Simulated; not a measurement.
# B2PLYP/6-31G(d) (spherical functions) run of Si2H4F2 (SMILES F[SiH2][SiH2]F)

Aim: the vertical singlet–triplet gap of Si2H4F2 at B2PLYP/6-31G* (spherical functions), from 2 runs. 

Program for the calculation: unnamed code.

56 further runs of the same task are left out: 56 set aside as unsound or not needed.

## 1. The system as given

Si2H4F2: 8 atoms, total charge 0, spin state singlet. As SMILES, `F[SiH2][SiH2]F`. The shape is that of a PBE0-D4/def2-TZVP optimisation. This is one conformer, not always the lowest.

Bond lengths: F1–Si2 1.605 Å, Si2–Si3 2.350 Å, Si3–F4 1.605 Å, Si2–H5 1.485 Å, Si2–H6 1.487 Å, Si3–H7 1.487 Å, Si3–H8 1.485 Å. Some angles: F1–Si2–Si3 110.4°, Si2–Si3–F4 110.4°, F1–Si2–H5 108.0°, F1–Si2–H6 108.1°, Si3–Si2–H5 111.7°, Si3–Si2–H6 109.2°, Si2–Si3–H7 109.2°, Si2–Si3–H8 111.7°, F4–Si3–H7 108.1°, F4–Si3–H8 108.0°.

## 2. A single-point energy at B2PLYP/6-31G(d) (spherical functions)

File in.yaml:

```yaml
crystal:
  periodic: [false, false, false]
  atoms:
    - {symbol: F, position_ang: [-1.934800, 1.205800, -0.274500]}
    - {symbol: Si, position_ang: [-0.357800, 1.128100, 0.012400]}
    - {symbol: Si, position_ang: [0.358600, -1.109600, 0.044100]}
    - {symbol: F, position_ang: [0.281000, -1.742000, -1.428800]}
    - {symbol: H, position_ang: [0.340100, 1.914200, -1.037000]}
    - {symbol: H, position_ang: [-0.099800, 1.743700, 1.341600]}
    - {symbol: H, position_ang: [1.774800, -1.164000, 0.495400]}
    - {symbol: H, position_ang: [-0.477100, -1.941900, 0.946800]}
basis:
  gaussian:
    orbitals: 6-31G_st_-spherical.json
hamiltonian:
  xc: {name: B2PLYP}
correlation:
  frozen_orbitals: {F: 1, H: 0, Si: 5}
accuracy: high
output: {orbitals: {seedname: orbitals}}
```

The basis set 6-31G* is read from a file made from the Basis Set Exchange's data (not shown).

Launch:

```console
$ dft run in.yaml --threads 1 --pin off --max-ram 3480MiB --events-out events.jsonl --progress --plain --runs-dir runs
```

What it wrote:

```text
Warning: RAYON_NUM_THREADS=1 ignored (pool sized by the plan → 1); use --threads N
Functional definition: B2PLYP
  name "B2PLYP"
  parameter a = 0.53
  parameter c = 0.27
  exchange = (1 - a)*b88_x + a*exact_x
  correlation = (1 - c)*lyp_c + c*(mp2_os + mp2_ss)
1574 factors; integrals over basis functions are off by at most 4.2e-9 eV
mean field evaluation 1: about -21237.0899 eV, gradient 3.7e1 eV
mean field evaluation 2: about -21237.4650 eV, gradient 3.7e1 eV
mean field evaluation 4: about -21239.6318 eV, gradient 1.0e0 eV
mean field evaluation 8: about -21239.6493 eV, gradient 2.0e-2 eV
mean field evaluation 16: about -21239.6493 eV, gradient 1.7e-5 eV
mean field -21239.64928163 eV, -780.5427143486 hartree, gradient 9.9e-8 eV, S^2 0.000000; 0 other end points of the search recorded, 0 dependent functions left out
12 core orbitals not correlated: weight in the atoms' cores, before any rotation towards them, 1.000 or more for the frozen orbitals, at most 0.000 for the correlated occupied ones
reference -21239.64930831 eV, -780.5427153291 hartree; 13, 13 occupied and 47, 47 virtual orbitals, 1574 factors
second order -16.47088703 eV of doubles, -0.00000000 eV of singles
Total energy: -21244.09644781 eV, -780.7061446912 hartree
```

Wall time 11 s (1 thread of Arm Neoverse V2, shared host); peak memory 0.23 GiB.

## 3. The triplet

File run.yaml:

```yaml
crystal:
  periodic: [false, false, false]
  atoms:
    - symbol: F
      position_ang: [-1.934800, 1.205800, -0.274500]
    - symbol: Si
      position_ang: [-0.357800, 1.128100, 0.012400]
    - symbol: Si
      position_ang: [0.358600, -1.109600, 0.044100]
    - symbol: F
      position_ang: [0.281000, -1.742000, -1.428800]
    - symbol: H
      position_ang: [0.340100, 1.914200, -1.037000]
    - symbol: H
      position_ang: [-0.099800, 1.743700, 1.341600]
    - symbol: H
      position_ang: [1.774800, -1.164000, 0.495400]
    - symbol: H
      position_ang: [-0.477100, -1.941900, 0.946800]
basis:
  gaussian:
    orbitals: 6-31G_st_-spherical.json
total_charge: 0
magnetization:
  spin_polarized: true
  initial_magnetization: 2
hamiltonian:
  xc: {name: B2PLYP}
correlation:
  frozen_orbitals: {F: 1, H: 0, Si: 5}
accuracy: high
output:
  orbitals: {seedname: orbitals}
```

The basis set 6-31G* is read from a file made from the Basis Set Exchange's data (not shown).

Launch:

```console
$ dft run run.yaml --threads 1 --pin off --max-ram 3480MiB --events-out events.jsonl --progress --plain --runs-dir runs
```

What it wrote, cut to the lines that bear on the results:

```text
Warning: RAYON_NUM_THREADS=1 ignored (pool sized by the plan → 1); use --threads N
Functional definition: B2PLYP
  name "B2PLYP"
[...]
1575 factors; integrals over basis functions are off by at most 4.2e-9 eV
[...]
mean field -21233.62042043 eV, -780.3211577861 hartree, gradient 7.0e-8 eV, S^2 2.003810; 2 other end points of the search recorded, 0 dependent functions left out
12 core orbitals not correlated: weight in the atoms' cores, before any rotation towards them, 1.000 or more for the frozen orbitals, at most 0.000 for the correlated occupied ones
reference -21233.62044860 eV, -780.3211588213 hartree; 14, 12 occupied and 46, 48 virtual orbitals, 1575 factors
second order -16.98002234 eV of doubles, -0.00000000 eV of singles
Total energy: -21238.20505464 eV, -780.4896399855 hartree
```

It took 27 s on 1 thread of Arm Neoverse V2, shared host; peak memory 0.34 GiB.

## 4. Outcome

Level: B2PLYP/6-31G* (spherical functions), 12 core orbitals frozen.

```
                                                         quantity          value
                                            singlet: total energy  -780.70614 Eh
                       singlet: HOMO energy (SCF part's orbitals)       -9.41 eV
                       singlet: LUMO energy (SCF part's orbitals)        0.66 eV
                     singlet: HOMO–LUMO gap (SCF part's orbitals)       10.07 eV
                                            triplet: total energy  -780.48964 Eh
triplet: HOMO energy (SCF part's orbitals) (highest over α and β)       -3.48 eV
                                                    triplet: ⟨S²⟩          2.004
                 vertical energy of the triplet above the singlet       5.891 eV
```

**Reading.** At this shape the triplet lies 5.89 eV (136 kcal/mol) above the singlet.
